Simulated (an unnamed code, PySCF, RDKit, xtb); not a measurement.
# Isomers of CH3F3HfSe, a sample narrowed down, part 2 of 2

A sample of isomers of CH3F3HfSe is drawn. Aim: find which of them has the lowest free energy at 298.15 K, then its properties. The sample is small against all isomers, and the most stable one of this formula need not be in it. One structure proposed beforehand is put among the starts (marked given), to see whether the search confirms or beats it.

xtb, the unnamed code and PySCF; isolated molecules.

## Step 10: Energies at the top level

Single points at CCSD(T)/def2-SVP + MP2/def2-TZVPP - MP2/def2-SVP on the refined geometries decide the order.

c745ar, CCSD(T)/def2-SVP:

input.yaml

```yaml
crystal:
  periodic: [false, false, false]
  atoms:
    - {symbol: C, position_ang: [-0.066139, -1.274141, 1.048273]}
    - {symbol: F, position_ang: [-1.280641, 0.423187, -2.007197]}
    - {symbol: F, position_ang: [1.311736, 2.243999, -2.162892]}
    - {symbol: F, position_ang: [-0.607322, 2.242846, 0.373599]}
    - {symbol: Hf, position_ang: [0.156983, 1.224100, -1.045489]}
    - {symbol: Se, position_ang: [1.510570, -0.651679, 0.031303]}
    - {symbol: H, position_ang: [-0.693301, -1.916400, 0.417822]}
    - {symbol: H, position_ang: [0.321288, -1.855619, 1.894123]}
    - {symbol: H, position_ang: [-0.653184, -0.436294, 1.450449]}
basis:
  gaussian: {orbitals: def2-SVP}
magnetization: {spin_polarized: false, initial_magnetization: 0}
correlation: {method: ccsd_t, frozen_orbitals: {Se: 9, C: 1, Hf: 0, H: 0, F: 1}}
```

The run is started by

```
$ dft run input.yaml --threads 2 --pin off --max-ram 6090MiB --events-out events.jsonl --progress --plain --runs-dir runs
```

What it wrote, cut to the lines that bear on the results:

```text
Warning: RAYON_NUM_THREADS=2 ignored (pool sized by the plan → 2); use --threads N
Functional definition: HF
  name "HF"
[...]
1312 factors; integrals over basis functions are off by at most 1.1e-3 eV
[...]
mean field -75783.13696134 eV, -2784.9789156742 hartree, gradient 1.2e-6 eV, S^2 0.000000; 0 other end points of the search recorded, 0 dependent functions left out
13 core orbitals not correlated: weight in the atoms' cores, before any rotation towards them, 1.000 or more for the frozen orbitals, at most 0.000 for the correlated occupied ones
reference -75783.13696134 eV, -2784.9789156742 hartree; 28, 28 occupied and 94, 94 virtual orbitals, 1312 factors
second order -31.68024015 eV of doubles, -0.00000000 eV of singles
cycle   1  -31.02783693 eV  change    6.5e-1 eV  update   1.7e-1
[...]
cycle   9  -32.02510398 eV  change   -4.7e-5 eV  update   3.9e-5
perturbative correction -0.82340252 eV, -0.0302594845 hartree
Total energy: -75815.98546785 eV, -2786.1860760226 hartree
```

Run time: 55 s. Hardware: 2 threads of Intel Xeon Platinum 8488C (Sapphire Rapids), shared host; peak memory 1.1 GiB.

## Step 11: c745ar at MP2/def2-TZVPP

input.yaml: that of step 10 with these lines changed.

```diff
@@ -13,4 +13,3 @@
 basis:
-  gaussian: {orbitals: def2-SVP}
-magnetization: {spin_polarized: false, initial_magnetization: 0}
-correlation: {method: ccsd_t, frozen_orbitals: {Se: 9, C: 1, Hf: 0, H: 0, F: 1}}
+  gaussian: {orbitals: def2-TZVPP}
+correlation: {method: mp2, frozen_orbitals: {Se: 9, C: 1, Hf: 0, H: 0, F: 1}}
```

The run is started by

```
$ dft run input.yaml --threads 2 --pin off --max-ram 6090MiB --events-out events.jsonl --progress --plain --runs-dir runs
```

What it wrote:

```text
Warning: RAYON_NUM_THREADS=2 ignored (pool sized by the plan → 2); use --threads N
[... 2 set-up lines as earlier in the session ...]
  exchange = exact_x
  correlation = 0
1731 factors; integrals over basis functions are off by at most 8.4e-4 eV
mean field evaluation 1: about -75797.1726 eV, gradient 5.8e1 eV
mean field evaluation 2: about -75797.3641 eV, gradient 5.8e1 eV
mean field evaluation 4: about -75803.3036 eV, gradient 2.8e0 eV
mean field evaluation 8: about -75803.3773 eV, gradient 2.8e-1 eV
mean field -75803.37776213 eV, -2785.7227513834 hartree, gradient 1.7e-6 eV, S^2 0.000000; 0 other end points of the search recorded, 0 dependent functions left out
13 core orbitals not correlated: weight in the atoms' cores, before any rotation towards them, 1.000 or more for the frozen orbitals, at most 0.000 for the correlated occupied ones
reference -75803.37776213 eV, -2785.7227513834 hartree; 28, 28 occupied and 229, 229 virtual orbitals, 1731 factors
second order -41.38295012 eV of doubles, -0.00000000 eV of singles
Total energy: -75844.76071225 eV, -2787.2435467499 hartree
```

Run time: 11 s. Hardware: 2 threads of Intel Xeon Platinum 8488C (Sapphire Rapids), shared host; peak memory 0.8 GiB.

## Step 12: c026 at CCSD(T)/def2-SVP

input.yaml

```yaml
crystal:
  periodic: [false, false, false]
  atoms:
    - {symbol: C, position_ang: [-0.258267, -0.635456, 1.040161]}
    - {symbol: F, position_ang: [-0.850962, 0.260761, -2.415432]}
    - {symbol: F, position_ang: [1.522260, 1.906121, -0.819056]}
    - {symbol: F, position_ang: [1.563218, -1.067645, -1.224988]}
    - {symbol: Hf, position_ang: [0.356434, 0.394772, -0.938448]}
    - {symbol: Se, position_ang: [-1.593418, 1.861484, 0.447406]}
    - {symbol: H, position_ang: [-0.536869, -1.607663, 0.590269]}
    - {symbol: H, position_ang: [0.760010, -0.697659, 1.469783]}
    - {symbol: H, position_ang: [-0.962417, -0.414716, 1.850296]}
basis:
  gaussian:
    orbitals: def2-SVP
correlation:
  method: ccsd_t
  frozen_orbitals: {Se: 9, C: 1, Hf: 0, H: 0, F: 1}
scf:
  omitted_lower_state_checks: [cluster_reference]
magnetization:
  spin_polarized: true
  initial_magnetization: 2
```

The run is started by

```
$ dft run input.yaml --threads 2 --pin off --max-ram 6090MiB --events-out events.jsonl --progress --plain --runs-dir runs
```

What it wrote, cut to the lines that bear on the results:

```text
Warning: RAYON_NUM_THREADS=2 ignored (pool sized by the plan → 2); use --threads N
[... 2 set-up lines as earlier in the session ...]
[...]
1312 factors; integrals over basis functions are off by at most 1.2e-3 eV
[...]
mean field -75781.21718312 eV, -2784.9083651257 hartree, gradient 2.0e-6 eV, S^2 2.016226; 7 other end points of the search recorded, 0 dependent functions left out
13 core orbitals not correlated: weight in the atoms' cores, before any rotation towards them, 1.000 or more for the frozen orbitals, at most 0.000 for the correlated occupied ones
reference -75781.21718312 eV, -2784.9083651257 hartree; 29, 27 occupied and 93, 95 virtual orbitals, 1312 factors
second order -30.99683356 eV of doubles, -0.00000000 eV of singles
cycle   1  -30.56494830 eV  change    4.3e-1 eV  update   1.7e-1
[...]
cycle  15  -31.56108243 eV  change   -3.7e-5 eV  update   1.3e-5
perturbative correction -0.77613191 eV, -0.0285223215 hartree
Total energy: -75813.55439746 eV, -2786.0967358336 hartree
Checks for a lower state left out: cluster_reference
```

It took 4.7 min on 2 threads of Intel Xeon Platinum 8488C (Sapphire Rapids), shared host; peak memory 3.1 GiB.

## Step 13: The ranking

Energies in kcal/mol from c745ar; G adds the thermal terms to the CCSD(T)/def2-SVP + MP2/def2-TZVPP - MP2/def2-SVP energy. The columns left of the relaxed level are at the tight-binding geometries, except for labels with r, relaxed at the screening level.

```tsv
label	SMILES	spin	r2SCAN-D4/def2-SVP	PBE0-D4/def2-SVP	HF/def2-SVP	MP2/def2-SVP	CCSD(T)/def2-SVP + MP2/def2-TZVPP - MP2/def2-SVP	G	share at equilibrium	T1
c745ar	[CH3][Se][Hf]([F])([F])[F] ‡	singlet	0.0	0.0	0.0	0.0	0.0	0.0	100.0 %	0.015
c026	[CH3][Hf]([F])([F])([F])[Se] ‡	triplet	71.6	59.3	44.3	60.0	60.9	59.1	< 0.1 %	0.018
```

‡ marks the bonded skeleton alone, with all bonds drawn single: no Lewis structure was assigned that passes a check against the bond lengths.

Lowest found: c745ar, `[CH3][Se][Hf]([F])([F])[F]` ‡, a singlet. Bond lengths: F2–Hf5 1.906 Å, F3–Hf5 1.903 Å, F4–Hf5 1.907 Å, C1–Se6 1.977 Å, Hf5–Se6 2.552 Å, C1–H7 1.097 Å, C1–H8 1.097 Å, C1–H9 1.099 Å. Some angles: F2–Hf5–F3 112.7°, F2–Hf5–F4 107.3°, F2–Hf5–Se6 107.7°, F3–Hf5–F4 113.2°, F3–Hf5–Se6 108.7°, F4–Hf5–Se6 106.9°, C1–Se6–Hf5 91.5°, Se6–C1–H7 110.2°, Se6–C1–H8 106.4°, Se6–C1–H9 112.0°.

```xyz
9

C    -0.0661   -1.2741    1.0483
F    -1.2806    0.4232   -2.0072
F     1.3117    2.2440   -2.1629
F    -0.6073    2.2428    0.3736
Hf    0.1570    1.2241   -1.0455
Se    1.5106   -0.6517    0.0313
H    -0.6933   -1.9164    0.4178
H     0.3213   -1.8556    1.8941
H    -0.6532   -0.4363    1.4504
```

‡ marks the bonded skeleton alone, with all bonds drawn single: no Lewis structure was assigned that passes a check against the bond lengths.

## Step 14: Density, orbitals and dipole (PBE0/def2-SVPD)

input.yaml

```yaml
crystal:
  periodic: [false, false, false]
  atoms:
    - symbol: C
      position_ang: [-0.066139, -1.274141, 1.048273]
    - symbol: F
      position_ang: [-1.280641, 0.423187, -2.007197]
    - symbol: F
      position_ang: [1.311736, 2.243999, -2.162892]
    - symbol: F
      position_ang: [-0.607322, 2.242846, 0.373599]
    - symbol: Hf
      position_ang: [0.156983, 1.224100, -1.045489]
    - symbol: Se
      position_ang: [1.510570, -0.651679, 0.031303]
    - symbol: H
      position_ang: [-0.693301, -1.916400, 0.417822]
    - symbol: H
      position_ang: [0.321288, -1.855619, 1.894123]
    - symbol: H
      position_ang: [-0.653184, -0.436294, 1.450449]
basis:
  gaussian:
    orbitals: def2-SVPD
hamiltonian:
  xc: {name: PBE0}
output:
  forces: true
  orbitals: {seedname: orbitals}
```

The run is started by

```
$ dft run input.yaml --threads 2 --pin off --max-ram 6090MiB --events-out events.jsonl --progress --plain --runs-dir runs
```

What it wrote, cut to the lines that bear on the results:

```text
Warning: RAYON_NUM_THREADS=2 ignored (pool sized by the plan → 2); use --threads N
[... 2 set-up lines as earlier in the session ...]
[...]
1813 factors; integrals over basis functions are off by at most 9.9e-4 eV
[...]
mean field -75869.46998584 eV, -2788.1515958056 hartree, gradient 7.2e-5 eV, S^2 0.000000; 0 other end points of the search recorded, 0 dependent functions left out
[...]
reference -75869.47003702 eV, -2788.1515976866 hartree; 41, 41 occupied and 148, 148 virtual orbitals, 1813 factors
Total energy: -75869.47003702 eV, -2788.1515976866 hartree
Atom 0 at    -0.066139    -1.274141     1.048273 Å, force    -0.038479    -0.036965     0.025492 eV/Å
Atom 1 at    -1.280641     0.423187    -2.007197 Å, force    -0.176244    -0.087432    -0.131865 eV/Å
Atom 2 at     1.311736     2.243999    -2.162892 Å, force     0.131751     0.125346    -0.135663 eV/Å
Atom 3 at    -0.607322     2.242846     0.373599 Å, force    -0.095608     0.148988     0.164808 eV/Å
Atom 4 at     0.156983     1.224100    -1.045489 Å, force     0.094966    -0.128214     0.078016 eV/Å
Atom 5 at     1.510570    -0.651679     0.031303 Å, force     0.061536    -0.044875     0.008082 eV/Å
Atom 6 at    -0.693301    -1.916400     0.417822 Å, force     0.021512     0.026330     0.018601 eV/Å
Atom 7 at     0.321288    -1.855619     1.894123 Å, force    -0.015034     0.028130    -0.020651 eV/Å
Atom 8 at    -0.653184    -0.436294     1.450449 Å, force     0.015601    -0.031309    -0.006819 eV/Å
Dipole moment:    -0.108383    -0.213316     0.212868 e Å
```

Run time: 12 s. Hardware: 2 threads of Intel Xeon Platinum 8488C (Sapphire Rapids), shared host; peak memory 0.66 GiB.

## Step 15: Electronic excitations (TD-PBE0/def2-SVPD)

An in-house driver calls PySCF's response routines at TD-PBE0/def2-SVPD; it has no typed input.

What it wrote:

```text
coarse grid: 44672 points
cycle   1  E = -2787.8904743460  dE = -1.350e+01  |g| = 1.007e+00  |ddm| = 8.088e+00
cycle   2  E = -2787.7537181476  dE =  1.368e-01  |g| = 1.372e+00  |ddm| = 2.438e+00
cycle   3  E = -2788.1384774742  dE = -3.848e-01  |g| = 2.217e-01  |ddm| = 1.221e+00
cycle   4  E = -2788.1474913879  dE = -9.014e-03  |g| = 1.318e-01  |ddm| = 4.114e-01
cycle   5  E = -2788.1514355133  dE = -3.944e-03  |g| = 2.921e-02  |ddm| = 1.584e-01
cycle   6  E = -2788.1515925816  dE = -1.571e-04  |g| = 4.603e-03  |ddm| = 3.833e-02
cycle   7  E = -2788.1515957204  dE = -3.139e-06  |g| = 2.389e-03  |ddm| = 6.303e-03
final grid: 90584 points
cycle   8  E = -2788.1515927552  dE =  1.550e-06  |g| = 4.211e-03  |ddm| = 6.137e-03
cycle   9  E = -2788.1515859783  dE =  6.777e-06  |g| = 7.525e-03  |ddm| = 7.743e-03
cycle  10  E = -2788.1515958785  dE = -9.900e-06  |g| = 2.483e-04  |ddm| = 4.943e-03
cycle  11  E = -2788.1515958943  dE = -1.583e-08  |g| = 4.781e-05  |ddm| = 3.524e-04
cycle  12  E = -2788.1515958950  dE = -6.389e-10  |g| = 1.575e-05  |ddm| = 7.362e-05
converged SCF energy = -2788.1515958950

Static polarisability (au): isotropic 78.199, principal 65.069 75.065 94.463

Singlet excitations
state   eV       nm        f      main configurations
  1   4.1142    301.4   0.00000   H->L 0.99
  2   5.0123    247.4   0.02786   H->L+1 0.74, H-1->L 0.22
  3   5.2885    234.4   0.00001   H->L+2 0.79, H->L+3 0.18
  4   5.3756    230.6   0.02028   H-1->L 0.74, H->L+1 0.16
  5   5.5097    225.0   0.04348   H->L+3 0.79, H->L+2 0.18
  6   5.7474    215.7   0.00479   H-1->L+1 0.91
  7   6.1465    201.7   0.00311   H->L+6 0.44, H->L+4 0.39, H->L+5 0.13
  8   6.1730    200.8   0.00351   H->L+5 0.60, H->L+6 0.30

Triplet excitations (Tamm-Dancoff, eV): 3.8739 4.2551 4.7493
```

The roots found:

```tsv
excited state	energy (eV)	strength
1	4.114	0.0000
2	5.012	0.0279
3	5.288	0.0000
4	5.376	0.0203
5	5.510	0.0435
6	5.747	0.0048
7	6.146	0.0031
8	6.173	0.0035
```

## Step 16: The cation at the same geometry (PBE0/def2-SVPD)

input.yaml: that of step 14 with these lines changed.

```diff
@@ -22,8 +22,5 @@
 basis:
-  gaussian:
-    orbitals: def2-SVPD
-hamiltonian:
-  xc: {name: PBE0}
-output:
-  forces: true
-  orbitals: {seedname: orbitals}
+  gaussian: {orbitals: def2-SVPD}
+hamiltonian: {xc: pbe0}
+total_charge: 1
+magnetization: {spin_polarized: true, initial_magnetization: 1}
```

The run is started by

```
$ dft run input.yaml --threads 2 --pin off --max-ram 6090MiB --events-out events.jsonl --progress --plain --runs-dir runs
```

What it wrote:

```text
Warning: RAYON_NUM_THREADS=2 ignored (pool sized by the plan → 2); use --threads N
[... 2 set-up lines as earlier in the session ...]
  parameter a = 0.25
  parameter kappa = 0.804
  parameter beta = 0.06672455060314922
  exchange = (1 - a)*pbe_x(kappa = kappa, mu = beta*pi^2/3) + a*exact_x
  correlation = pbe_c(beta = beta)
1736 factors; their error is unknown
mean field evaluation 1: about -75841.4237 eV, gradient 7.2e1 eV
mean field evaluation 2: about -75702.8686 eV, gradient 2.1e2 eV
mean field evaluation 4: about -75859.1283 eV, gradient 1.3e1 eV
mean field evaluation 8: about -75859.8393 eV, gradient 8.3e-2 eV
mean field evaluation 16: about -75860.1460 eV, gradient 5.5e-4 eV
mean field -75860.14597257 eV, -2787.8089446382 hartree, gradient 6.4e-5 eV, S^2 0.753601; 2 other end points of the search recorded, 0 dependent functions left out
reference -75860.14603780 eV, -2787.8089470354 hartree; 41, 40 occupied and 148, 149 virtual orbitals, 1736 factors
Total energy: -75860.14603780 eV, -2787.8089470354 hartree
```

Wall time 17 s (2 threads of Intel Xeon Platinum 8488C (Sapphire Rapids), shared host); peak memory 0.93 GiB.

Difference from the parent: 9.32 eV.

## Step 17: The anion at the same geometry (PBE0/def2-SVPD)

input.yaml: that of step 16 with these lines changed.

```diff
@@ -1 +1,4 @@
+basis:
+  gaussian:
+    orbitals: def2-SVPD
 crystal:
@@ -21,6 +24,9 @@
       position_ang: [-0.653184, -0.436294, 1.450449]
-basis:
-  gaussian: {orbitals: def2-SVPD}
-hamiltonian: {xc: pbe0}
-total_charge: 1
-magnetization: {spin_polarized: true, initial_magnetization: 1}
+magnetization:
+  spin_polarized: true
+  initial_magnetization: 1
+hamiltonian:
+  xc: pbe0
+scf:
+  lower_state_search: off
+total_charge: -1
```

The run is started by

```
$ dft run input.yaml --threads 2 --pin off --max-ram 6090MiB --events-out events.jsonl --progress --plain --runs-dir runs
```

What it wrote, cut to the lines that bear on the results:

```text
Warning: RAYON_NUM_THREADS=2 ignored (pool sized by the plan → 2); use --threads N
[... 2 set-up lines as earlier in the session ...]
[...]
1736 factors; their error is unknown
[...]
mean field -75869.39266658 eV, -2788.1487543753 hartree, gradient 3.0e-6 eV, S^2 0.753457; 0 other end points of the search recorded, 0 dependent functions left out
reference -75869.39271642 eV, -2788.1487562071 hartree; 42, 41 occupied and 147, 148 virtual orbitals, 1736 factors
Total energy: -75869.39271642 eV, -2788.1487562071 hartree
Checks for a lower state left out: stability, starts, cluster_reference, orbital_swaps, neighbouring_geometries, increment
```

Wall time 14 s (2 threads of Intel Xeon Platinum 8488C (Sapphire Rapids), shared host); peak memory 0.8 GiB.

Parent less the species with the added electron: -0.08 eV. The extra electron isn't bound at this geometry, so the number measures the basis, not the molecule.

## Step 18: The triplet at the same geometry (PBE0/def2-SVPD)

input.yaml

```yaml
crystal:
  periodic: [false, false, false]
  atoms:
    - {symbol: C, position_ang: [-0.066139, -1.274141, 1.048273]}
    - {symbol: F, position_ang: [-1.280641, 0.423187, -2.007197]}
    - {symbol: F, position_ang: [1.311736, 2.243999, -2.162892]}
    - {symbol: F, position_ang: [-0.607322, 2.242846, 0.373599]}
    - {symbol: Hf, position_ang: [0.156983, 1.224100, -1.045489]}
    - {symbol: Se, position_ang: [1.510570, -0.651679, 0.031303]}
    - {symbol: H, position_ang: [-0.693301, -1.916400, 0.417822]}
    - {symbol: H, position_ang: [0.321288, -1.855619, 1.894123]}
    - {symbol: H, position_ang: [-0.653184, -0.436294, 1.450449]}
basis:
  gaussian:
    orbitals: def2-SVPD
magnetization:
  spin_polarized: true
  initial_magnetization: 2
hamiltonian:
  xc: {name: PBE0}
```

The run is started by

```
$ dft run input.yaml --threads 2 --pin off --max-ram 6090MiB --events-out events.jsonl --progress --plain --runs-dir runs
```

What it wrote, cut to the lines that bear on the results:

```text
Warning: RAYON_NUM_THREADS=2 ignored (pool sized by the plan → 2); use --threads N
[... 7 set-up lines as earlier in the session ...]
1736 factors; their error is unknown
mean field evaluation 1: about -75855.1806 eV, gradient 5.2e1 eV
mean field evaluation 2: about -75825.2801 eV, gradient 1.1e2 eV
mean field evaluation 4: about -75865.0392 eV, gradient 4.9e0 eV
mean field evaluation 8: about -75865.1582 eV, gradient 2.3e-1 eV
mean field evaluation 16: about -75865.4697 eV, gradient 3.5e-3 eV
mean field evaluation 32: about -75865.4697 eV, gradient 1.6e-5 eV
mean field -75865.46970009 eV, -2788.0045880162 hartree, gradient 1.6e-5 eV, S^2 2.004854; 6 other end points of the search recorded, 0 dependent functions left out
reference -75865.46975578 eV, -2788.0045900625 hartree; 42, 40 occupied and 147, 149 virtual orbitals, 1736 factors
Total energy: -75865.46975578 eV, -2788.0045900625 hartree
```

Wall time 24 s (2 threads of Intel Xeon Platinum 8488C (Sapphire Rapids), shared host); peak memory 0.93 GiB.

It lies 4.00 eV above the singlet.

## Step 19: Results

The summary covers parts 1 to 2.

| quantity | value |
| --- | --- |
| lowest structure found | [CH3][Se][Hf]([F])([F])[F] ‡, singlet |
| next finalist | [CH3][Hf]([F])([F])([F])[Se] ‡, triplet, 59.1 kcal/mol higher in G |
| share at equilibrium, among the finalists | 100.0 % |
| funnel | 10 starts, 4 minima at GFN2-xTB, 7 screening runs, 1 rescued, 3 relaxed, 2 ranked |
| dipole moment (PBE0/def2-SVPD) | 1.54 D |
| HOMO energy (PBE0/def2-SVPD) | -7.26 eV |
| LUMO energy (PBE0/def2-SVPD) | -1.65 eV |
| HOMO–LUMO gap (PBE0/def2-SVPD) | 5.61 eV |
| lowest excitation (TD-PBE0/def2-SVPD) | 4.11 eV (f = 0.000) |
| strongest of the states computed, same level | 5.51 eV (f = 0.043) |
| lowest triplet excitation, same level, Tamm-Dancoff | 3.87 eV |
| vertical ionisation energy | 9.32 eV |
| vertical electron affinity | -0.08 eV (unbound: the value depends on the basis) |
| vertical triplet less singlet | +4.00 eV |

**Reading.** The search ends on `[CH3][Se][Hf]([F])([F])[F]` ‡. Among the finalists first place is clear (59.1 kcal/mol); structures outside the list aren't covered. r2SCAN-D4/def2-SVP, PBE0-D4/def2-SVP, HF/def2-SVP and MP2/def2-SVP already put its bonding pattern lowest among the structures in one piece. Spin-orbit coupling, which matters for elements this heavy, is left out. The structure proposed beforehand is the winner. Lowest found is not proven lowest: the search is finite, and each finalist counts with one conformer. Only 1 drawn pattern was tried, so whole families of isomers are missing, and the result ranks this sample alone.

‡ marks the bonded skeleton alone, with all bonds drawn single: no Lewis structure was assigned that passes a check against the bond lengths.
